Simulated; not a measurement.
# AuBr3 (ReO3 type): one cell, many starting occupations, part 3 of 4

Aim: start the open shells of AuBr3 (ReO3 type) from different occupation matrices at one fixed cell, and see in which states the SCF ends. Cell and atoms stay fixed. The cell was built by placing the elements on the sites of a structure type; the runs don't test whether it is the stable form.

DFT PBE+U (U = 8 eV, J = 0.9 eV on Au d), plane waves, PAW, no spin–orbit coupling unless a run says so. The steps go on from the part before.

## Step 4: Random orbitals: single harmonics, first filling

File input.yaml:

```yaml
crystal:
  lattice:
    - [5.65721963, 0.0, 0.0]
    - [0.0, 5.65721963, 0.0]
    - [0.0, 0.0, 5.65721963]
  atoms:
    - { symbol: Au, position: [0.0, 0.0, 0.0], spin: 2.0 }
    - { symbol: Br, position: [0.5, 0.0, 0.0] }
    - { symbol: Br, position: [0.0, 0.0, 0.5] }
    - { symbol: Br, position: [0.0, 0.5, 0.0] }
basis:
  ecutwfc: 420
  ecutrho_ratio: 4
kpoints:
  mp_grid: { grid: [4, 4, 4] }
hamiltonian:
  xc: pbe
  hubbard:
    sites:
      - { site: 0, l: d, u: 8.0, j: 0.9, starting_ns: [{ spin: up, occupation_matrix: s0up }, { spin: down, occupation_matrix: s0down }] }
    occupation_matrices:
      s0up:
        matrix:
          - [0.97, 0.0, 0.0, 0.0, 0.0]
          - [0.0, 0.97, 0.0, 0.0, 0.0]
          - [0.0, 0.0, 0.97, 0.0, 0.0]
          - [0.0, 0.0, 0.0, 0.97, 0.0]
          - [0.0, 0.0, 0.0, 0.0, 0.97]
      s0down:
        matrix:
          - [0.97, 0.0, 0.0, 0.0, 0.0]
          - [0.0, 0.97, 0.0, 0.0, 0.0]
          - [0.0, 0.0, 0.02, 0.0, 0.0]
          - [0.0, 0.0, 0.0, 0.97, 0.0]
          - [0.0, 0.0, 0.0, 0.0, 0.02]
    ns_hold: { iters: 5 }
scf:
  occupations: { method: gaussian, width: 0.05 }
  lower_state_search: "off"
  max_iter: 150
output:
  forces: true
  stress: true
  eigenvalues: true
  populations: true
  hubbard: { sites: [{ site: 0, l: d }] }
  write_density: true
  write_potential: true
  elf: true
  volumetric_format: npy
magnetization:
  spin_polarized: true
```

The typed matrices put 0.97 on the chosen orbitals and 0.02 on the others, and are held for 5 cycles.

Command:

```
> dft run input.yaml --threads 2 --pin off --max-ram 3072MiB --backend cpu --events-out ev --progress --plain --runs-dir out
```

Log, cut to the lines that bear on the results:

```text
Warning: crystal.symmetry: narrowed to the stabiliser of the occupation matrices — unitary ops 48 → 16; lowered by the specified shell (site 0, l: d); largest admitted image defect 8.9e-16, smallest excluded 9.5e-1 — at a splitting's scale: the group the occupation matrices' own texture admits
Warning: RAYON_NUM_THREADS=2 ignored (pool sized by the plan → 2); use --threads N
Au: projections on atomic orbitals take those of the free atom [Kr 4d10 4f14] 5s2 5p6 5d10 6s1, of charge +0.00 (hamiltonian.pseudopotentials.projection_atoms); the dataset's partial waves leave at most 9.9e-5 of an orbital's norm unspanned inside its sphere
Br: projections on atomic orbitals take those of the free atom [Ar 3d10] 4s2 4p5, of charge +0.00 (hamiltonian.pseudopotentials.projection_atoms); the dataset's partial waves leave at most 2.8e-6 of an orbital's norm unspanned inside its sphere
[...]
WARN: hamiltonian.hubbard: on 1 of 2 specified blocks the occupation matrix of this SCF's result fails the test of the specified filling. At site 0 ↓ (sites count from 0 in the list of atoms of the cell that this SCF solves) the least filled combination of the orbitals specified full has [...]
WARN: The input density's exchange-correlation potential varies sharply where the density is thin. Do not read a vacuum level from v_tot or v_xc, or from such a field of the output density. On a cell that repeats whose density bears no net charge and no dipole along the vacuum's axis use [...]
  site symbol       q [e]    m [muB]
     0     Au     18.4692     0.0311
     1     Br      7.1380     0.3546
     2     Br      7.1380     0.3546
     3     Br      7.1380     0.3546
  spilling = 0.002918 (of n_electrons = 40.000000)
--- Occupation matrices: 1 shell (run DFT+U table (all-electron-ortho-atomic); ε = 9.87e-5) ---
  Au0 d_5D: site group Oh (m-3m)
  Au0 d_5D up     Tr n = 4.9061  λ = 0.955 0.955 0.999 0.999 0.999  [2× z2 0.50 (Eg 1.00) Eg(1.00) | 3× xz 0.33 (T2g 1.00) T2g(1.00)]
  Au0 d_5D dn     Tr n = 4.8594  λ = 0.932 0.932 0.999 0.999 0.999  [2× z2 0.50 (Eg 1.00) Eg(1.00) | 3× xz 0.33 (T2g 1.00) T2g(1.00)]
  specified occupation → Au0 d_5D up: matrix, ‖Δ‖_F = 0.0543, Tr Δ = -0.0561, displaced = 0.0583, d_λ = 0.0543; orbital distance = 0.0000
  specified occupation → Au0 d_5D dn: matrix, ‖Δ‖_F = 1.3854, Tr Δ = -1.9094, displaced = 1.0313, d_λ = 1.2903; orbital distance = 2.0000
  Tr n, λ and their labels are of the run-group-symmetrised matrices; stabiliser: 48 of 96 elements of G0×{1,Θ} (closed), max defect 7.1e-7 at τ = 2.1e-5
```

It took 27 s on 2 threads of Arm Neoverse N1, shared host; peak memory 0.5 GiB.

End state: no gap, pressure -2.5 GPa, moments in spheres Au 0.05; Br 0.28 μB, largest force component 0.00 eV/Å, 16 symmetry operations imposed. The program reports that the typed filling wasn't kept.

The shells' filling, with natural orbitals sorted by occupation:

| shell | channel | electrons | over 0.8 | 0.2 to 0.8 | under 0.2 |
| --- | --- | --- | --- | --- | --- |
| Au 5d (atom 1) | up | 4.91 | 5 | 0 | 0 |
| Au 5d (atom 1) | down | 4.86 | 5 | 0 | 0 |

Density in a lattice plane of the grid's cell (edges 5.66 and 5.66 Å, at 0.000 of the third edge), which holds Au and Br.

Ten even steps from ' ' (0.00 e/Å³) to '@' (14.85 e/Å³):
```
##**==..                                  ..==**
==--::                                      ::--
....                                          ..
                                                
                                                
                                                
                                                
                                                
                                                
                                                
                                                
                                                
                                                
                                                
                                                
                                                
....                                          ..
==--::                                      ::--
##**==..                                  ..==**
@@%%++::                                  ::++%%
```
Columns run along the first of these edges and rows up along the second, over one cell in 24 and 20 even steps from the bottom left corner. Atoms in the plane (fractional): Au at (0.00, 0.00), Br at (0.50, 0.00), Br at (0.00, 0.50).

ELF in the same plane.

Values, 12 rows by 12 columns:
```
0.59 0.54 0.31 0.22 0.71 0.72 0.41 0.72 0.71 0.22 0.31 0.54
0.36 0.31 0.19 0.13 0.54 0.86 0.91 0.86 0.54 0.13 0.19 0.31
0.25 0.22 0.13 0.05 0.17 0.61 0.75 0.61 0.17 0.05 0.13 0.22
0.73 0.71 0.54 0.17 0.02 0.10 0.24 0.10 0.02 0.17 0.54 0.71
0.19 0.72 0.86 0.61 0.10 0.01 0.01 0.01 0.10 0.61 0.86 0.72
0.02 0.41 0.91 0.75 0.24 0.01 0.00 0.01 0.24 0.75 0.91 0.41
0.19 0.72 0.86 0.61 0.10 0.01 0.01 0.01 0.10 0.61 0.86 0.72
0.73 0.71 0.54 0.17 0.02 0.10 0.24 0.10 0.02 0.17 0.54 0.71
0.25 0.22 0.13 0.05 0.17 0.61 0.75 0.61 0.17 0.05 0.13 0.22
0.36 0.31 0.19 0.13 0.54 0.86 0.91 0.86 0.54 0.13 0.19 0.31
0.59 0.54 0.31 0.22 0.71 0.72 0.41 0.72 0.71 0.22 0.31 0.54
0.77 0.59 0.36 0.25 0.73 0.19 0.02 0.19 0.73 0.25 0.36 0.59
```
Columns run along the first of these edges and rows up along the second, over one cell in 12 and 12 even steps from the bottom left corner. Atoms in the plane (fractional): Au at (0.00, 0.00), Br at (0.50, 0.00), Br at (0.00, 0.50).

Both are smooth fields of the valence electrons: close to the nuclei they are not physical.

Spin density (up less down) in a lattice plane of the grid's cell (edges 5.66 and 5.66 Å, at 0.000 of the third edge), which holds Au and Br.

Values in e/Å³, 12 rows by 12 columns:
```
 0.05  0.01  0.00  0.00  0.02  0.06  0.05  0.06  0.02  0.00  0.00  0.01
 0.01  0.00  0.00  0.00  0.01  0.03  0.04  0.03  0.01  0.00  0.00  0.00
 0.00  0.00  0.00  0.00  0.00  0.01  0.01  0.01  0.00  0.00  0.00  0.00
 0.03  0.02  0.01  0.00  0.00  0.00  0.00  0.00  0.00  0.00  0.01  0.02
 0.04  0.06  0.03  0.01  0.00  0.00  0.00  0.00  0.00  0.01  0.03  0.06
-0.03  0.05  0.04  0.01  0.00  0.00  0.00  0.00  0.00  0.01  0.04  0.05
 0.04  0.06  0.03  0.01  0.00  0.00  0.00  0.00  0.00  0.01  0.03  0.06
 0.03  0.02  0.01  0.00  0.00  0.00  0.00  0.00  0.00  0.00  0.01  0.02
 0.00  0.00  0.00  0.00  0.00  0.01  0.01  0.01  0.00  0.00  0.00  0.00
 0.01  0.00  0.00  0.00  0.01  0.03  0.04  0.03  0.01  0.00  0.00  0.00
 0.05  0.01  0.00  0.00  0.02  0.06  0.05  0.06  0.02  0.00  0.00  0.01
 0.03  0.05  0.01  0.00  0.03  0.04 -0.03  0.04  0.03  0.00  0.01  0.05
```
Columns run along the first of these edges and rows up along the second, over one cell in 12 and 12 even steps from the bottom left corner. Atoms in the plane (fractional): Au at (0.00, 0.00), Br at (0.50, 0.00), Br at (0.00, 0.50).

Outside the cores ELF peaks at 0.91 beside Br, off the lines to its neighbours, 0.9 Å from Br.

## Step 5: Random orbitals: fully mixed, first filling

input.yaml: that of step 4 with these lines changed.

```diff
@@ -30,7 +30,7 @@
         matrix:
-          - [0.97, 0.0, 0.0, 0.0, 0.0]
-          - [0.0, 0.97, 0.0, 0.0, 0.0]
-          - [0.0, 0.0, 0.02, 0.0, 0.0]
-          - [0.0, 0.0, 0.0, 0.97, 0.0]
-          - [0.0, 0.0, 0.0, 0.0, 0.02]
+          - [0.7049, -0.17795, 0.24413, 0.23616, 0.18583]
+          - [-0.17795, 0.56182, -0.12901, 0.40734, -0.08319]
+          - [0.24413, -0.12901, 0.4481, 0.03493, -0.38205]
+          - [0.23616, 0.40734, 0.03493, 0.54519, 0.01365]
+          - [0.18583, -0.08319, -0.38205, 0.01365, 0.68999]
     ns_hold: { iters: 5 }
```

The typed matrices put 0.97 on the chosen orbitals and 0.02 on the others, and are held for 5 cycles.

Command:

```
> dft run input.yaml --threads 2 --pin off --max-ram 3072MiB --backend cpu --events-out ev --progress --plain --runs-dir out
```

Log, cut to the lines that bear on the results:

```text
Warning: crystal.symmetry: narrowed to the stabiliser of the occupation matrices — unitary ops 48 → 2; lowered by the specified shell (site 0, l: d); largest admitted image defect 4.4e-16, smallest excluded 4.5e-1 — at a splitting's scale: the group the occupation matrices' own texture admits
Warning: RAYON_NUM_THREADS=2 ignored (pool sized by the plan → 2); use --threads N
Au: projections on atomic orbitals take those of the free atom [Kr 4d10 4f14] 5s2 5p6 5d10 6s1, of charge +0.00 (hamiltonian.pseudopotentials.projection_atoms); the dataset's partial waves leave at most 9.9e-5 of an orbital's norm unspanned inside its sphere
Br: projections on atomic orbitals take those of the free atom [Ar 3d10] 4s2 4p5, of charge +0.00 (hamiltonian.pseudopotentials.projection_atoms); the dataset's partial waves leave at most 2.8e-6 of an orbital's norm unspanned inside its sphere
[...]
WARN: hamiltonian.hubbard: on 1 of 2 specified blocks the occupation matrix of this SCF's result fails the test of the specified filling. At site 0 ↓ (sites count from 0 in the list of atoms of the cell that this SCF solves) the least filled combination of the orbitals specified full has [...]
WARN: The input density's exchange-correlation potential varies sharply where the density is thin. Do not read a vacuum level from v_tot or v_xc, or from such a field of the output density. On a cell that repeats whose density bears no net charge and no dipole along the vacuum's axis use [...]
  site symbol       q [e]    m [muB]
     0     Au     18.4692     0.0311
     1     Br      7.1380     0.3546
     2     Br      7.1380     0.3546
     3     Br      7.1380     0.3546
  spilling = 0.002918 (of n_electrons = 40.000000)
--- Occupation matrices: 1 shell (run DFT+U table (all-electron-ortho-atomic); ε = 3.25e-4) ---
  Au0 d_5D: site group Oh (m-3m)
  Au0 d_5D up     Tr n = 4.9061  λ = 0.955 0.955 0.999 0.999 0.999  [2× z2 0.50 (Eg 1.00) Eg(1.00) | 3× xz 0.33 (T2g 1.00) T2g(1.00)]
  Au0 d_5D dn     Tr n = 4.8594  λ = 0.932 0.932 0.999 0.999 0.999  [2× z2 0.50 (Eg 1.00) Eg(1.00) | 3× xz 0.33 (T2g 1.00) T2g(1.00)]
  specified occupation → Au0 d_5D up: matrix, ‖Δ‖_F = 0.0543, Tr Δ = -0.0561, displaced = 0.0583, d_λ = 0.0543; orbital distance = 0.0000
  specified occupation → Au0 d_5D dn: matrix, ‖Δ‖_F = 1.3516, Tr Δ = -1.9094, displaced = 0.9867, d_λ = 1.2903; orbital distance = 1.5961
  Tr n, λ and their labels are of the run-group-symmetrised matrices; stabiliser: 48 of 96 elements of G0×{1,Θ} (closed), max defect 2.2e-6 at τ = 6.9e-5
```

It took 63 s on 2 threads of Arm Neoverse N1, shared host; peak memory 0.62 GiB.

It ends with no gap, pressure -2.5 GPa, moments in spheres Au 0.05; Br 0.28 μB, largest force component 0.00 eV/Å, 2 symmetry operations imposed. The program reports that the typed filling wasn't kept.

The shells' filling, with natural orbitals sorted by occupation:

```
         shell  channel  electrons  over 0.8  0.2 to 0.8  under 0.2
Au 5d (atom 1)       up       4.91         5           0          0
Au 5d (atom 1)     down       4.86         5           0          0
```

Density in a lattice plane of the grid's cell (edges 5.66 and 5.66 Å, at 0.000 of the third edge), which holds Au and Br.

Ten even steps from '0' (0.00 e/Å³) to '9' (14.85 e/Å³):
```
764100000000000000000146
432000000000000000000023
110000000000000000000001
000000000000000000000000
000000000000000000000000
000000000000000000000000
000000000000000000000000
000000000000000000000000
000000000000000000000000
000000000000000000000000
000000000000000000000000
000000000000000000000000
000000000000000000000000
000000000000000000000000
000000000000000000000000
000000000000000000000000
110000000000000000000001
432000000000000000000023
764100000000000000000146
985200000000000000000258
```
Columns run along the first of these edges and rows up along the second, over one cell in 24 and 20 even steps from the bottom left corner. Atoms in the plane (fractional): Au at (0.00, 0.00), Br at (0.50, 0.00), Br at (0.00, 0.50).

ELF in the same plane.

Values, 12 rows by 12 columns:
```
0.59 0.54 0.31 0.22 0.71 0.72 0.41 0.72 0.71 0.22 0.31 0.54
0.36 0.31 0.19 0.13 0.54 0.86 0.91 0.86 0.54 0.13 0.19 0.31
0.25 0.22 0.13 0.05 0.17 0.61 0.75 0.61 0.17 0.05 0.13 0.22
0.73 0.71 0.54 0.17 0.02 0.10 0.24 0.10 0.02 0.17 0.54 0.71
0.19 0.72 0.86 0.61 0.10 0.01 0.01 0.01 0.10 0.61 0.86 0.72
0.02 0.41 0.91 0.75 0.24 0.01 0.00 0.01 0.24 0.75 0.91 0.41
0.19 0.72 0.86 0.61 0.10 0.01 0.01 0.01 0.10 0.61 0.86 0.72
0.73 0.71 0.54 0.17 0.02 0.10 0.24 0.10 0.02 0.17 0.54 0.71
0.25 0.22 0.13 0.05 0.17 0.61 0.75 0.61 0.17 0.05 0.13 0.22
0.36 0.31 0.19 0.13 0.54 0.86 0.91 0.86 0.54 0.13 0.19 0.31
0.59 0.54 0.31 0.22 0.71 0.72 0.41 0.72 0.71 0.22 0.31 0.54
0.77 0.59 0.36 0.25 0.73 0.19 0.02 0.19 0.73 0.25 0.36 0.59
```
Columns run along the first of these edges and rows up along the second, over one cell in 12 and 12 even steps from the bottom left corner. Atoms in the plane (fractional): Au at (0.00, 0.00), Br at (0.50, 0.00), Br at (0.00, 0.50).

Both are smooth fields of the valence electrons: close to the nuclei they are not physical.

Spin density (up less down) in a lattice plane of the grid's cell (edges 5.66 and 5.66 Å, at 0.000 of the third edge), which holds Au and Br.

Values in e/Å³, 12 rows by 12 columns:
```
 0.05  0.01  0.00  0.00  0.02  0.06  0.05  0.06  0.02  0.00  0.00  0.01
 0.01  0.00  0.00  0.00  0.01  0.03  0.04  0.03  0.01  0.00  0.00  0.00
 0.00  0.00  0.00  0.00  0.00  0.01  0.01  0.01  0.00  0.00  0.00  0.00
 0.03  0.02  0.01  0.00  0.00  0.00  0.00  0.00  0.00  0.00  0.01  0.02
 0.04  0.06  0.03  0.01  0.00  0.00  0.00  0.00  0.00  0.01  0.03  0.06
-0.03  0.05  0.04  0.01  0.00  0.00  0.00  0.00  0.00  0.01  0.04  0.05
 0.04  0.06  0.03  0.01  0.00  0.00  0.00  0.00  0.00  0.01  0.03  0.06
 0.03  0.02  0.01  0.00  0.00  0.00  0.00  0.00  0.00  0.00  0.01  0.02
 0.00  0.00  0.00  0.00  0.00  0.01  0.01  0.01  0.00  0.00  0.00  0.00
 0.01  0.00  0.00  0.00  0.01  0.03  0.04  0.03  0.01  0.00  0.00  0.00
 0.05  0.01  0.00  0.00  0.02  0.06  0.05  0.06  0.02  0.00  0.00  0.01
 0.03  0.05  0.01  0.00  0.03  0.04 -0.03  0.04  0.03  0.00  0.01  0.05
```
Columns run along the first of these edges and rows up along the second, over one cell in 12 and 12 even steps from the bottom left corner. Atoms in the plane (fractional): Au at (0.00, 0.00), Br at (0.50, 0.00), Br at (0.00, 0.50).

The highest ELF values outside the cores: 0.91 beside Br, off the lines to its neighbours, 0.9 Å from Br.

## Step 6: Random orbitals: drawn by pairs, first filling

input.yaml: that of step 5 with these lines changed.

```diff
@@ -30,8 +30,8 @@
         matrix:
-          - [0.7049, -0.17795, 0.24413, 0.23616, 0.18583]
-          - [-0.17795, 0.56182, -0.12901, 0.40734, -0.08319]
-          - [0.24413, -0.12901, 0.4481, 0.03493, -0.38205]
-          - [0.23616, 0.40734, 0.03493, 0.54519, 0.01365]
-          - [0.18583, -0.08319, -0.38205, 0.01365, 0.68999]
-    ns_hold: { iters: 5 }
+          - [0.25587, -0.41042, 0.0, 0.0, 0.0]
+          - [-0.41042, 0.73413, 0.0, 0.0, 0.0]
+          - [0.0, 0.0, 0.97, 0.0, 0.0]
+          - [0.0, 0.0, 0.0, 0.495, 0.475]
+          - [0.0, 0.0, 0.0, 0.475, 0.495]
+    ns_hold: { iters: 12 }
 scf:
@@ -46,6 +46,2 @@
   hubbard: { sites: [{ site: 0, l: d }] }
-  write_density: true
-  write_potential: true
-  elf: true
-  volumetric_format: npy
 magnetization:
```

The typed matrices put 0.97 on the chosen orbitals and 0.02 on the others, and are held for 12 cycles.

Command:

```
> dft run input.yaml --threads 2 --pin off --max-ram 3072MiB --backend cpu --events-out ev --progress --plain --runs-dir out
```

Log, cut to the lines that bear on the results:

```text
Warning: crystal.symmetry: narrowed to the stabiliser of the occupation matrices — unitary ops 48 → 2; lowered by the specified shell (site 0, l: d); largest admitted image defect 4.4e-16, smallest excluded 2.4e-1 — at a splitting's scale: the group the occupation matrices' own texture admits
Warning: RAYON_NUM_THREADS=2 ignored (pool sized by the plan → 2); use --threads N
Au: projections on atomic orbitals take those of the free atom [Kr 4d10 4f14] 5s2 5p6 5d10 6s1, of charge +0.00 (hamiltonian.pseudopotentials.projection_atoms); the dataset's partial waves leave at most 9.9e-5 of an orbital's norm unspanned inside its sphere
[...]
WARN: hamiltonian.hubbard: on 1 of 2 specified blocks the occupation matrix of this SCF's result fails the test of the specified filling. At site 0 ↓ (sites count from 0 in the list of atoms of the cell that this SCF solves) the least filled combination of the orbitals specified full has [...]
     3     Br      7.1380     0.3546
  spilling = 0.002918 (of n_electrons = 40.000000)
--- Occupation matrices: 1 shell (run DFT+U table (all-electron-ortho-atomic); ε = 2.30e-4) ---
  Au0 d_5D: site group Oh (m-3m)
  Au0 d_5D up     Tr n = 4.9061  λ = 0.955 0.955 0.999 0.999 0.999  [2× z2 0.50 (Eg 1.00) Eg(1.00) | 3× xz 0.33 (T2g 1.00) T2g(1.00)]
  Au0 d_5D dn     Tr n = 4.8594  λ = 0.932 0.932 0.999 0.999 0.999  [2× z2 0.50 (Eg 1.00) Eg(1.00) | 3× xz 0.33 (T2g 1.00) T2g(1.00)]
  specified occupation → Au0 d_5D up: matrix, ‖Δ‖_F = 0.0543, Tr Δ = -0.0561, displaced = 0.0583, d_λ = 0.0543; orbital distance = 0.0000
  specified occupation → Au0 d_5D dn: matrix, ‖Δ‖_F = 1.3267, Tr Δ = -1.9094, displaced = 0.9607, d_λ = 1.2903; orbital distance = 1.2233
  Tr n, λ and their labels are of the run-group-symmetrised matrices; stabiliser: 48 of 96 elements of G0×{1,Θ} (closed), max defect 5.1e-7 at τ = 4.9e-5
```

Run time: 69 s. Hardware: 2 threads of Arm Neoverse N1, shared host; peak memory 0.62 GiB.

It ends with no gap, pressure -2.5 GPa, moments in spheres Au 0.05; Br 0.28 μB, largest force component 0.00 eV/Å, 2 symmetry operations imposed. The program reports that the typed filling wasn't kept.

How the shells are filled (orbitals counted by the eigenvalues of the occupation matrices):

```csv
shell,channel,electrons,over 0.8,0.2 to 0.8,under 0.2
Au 5d (atom 1),up,4.91,5,0,0
Au 5d (atom 1),down,4.86,5,0,0
```

(Part 3 of 4 ends here.)
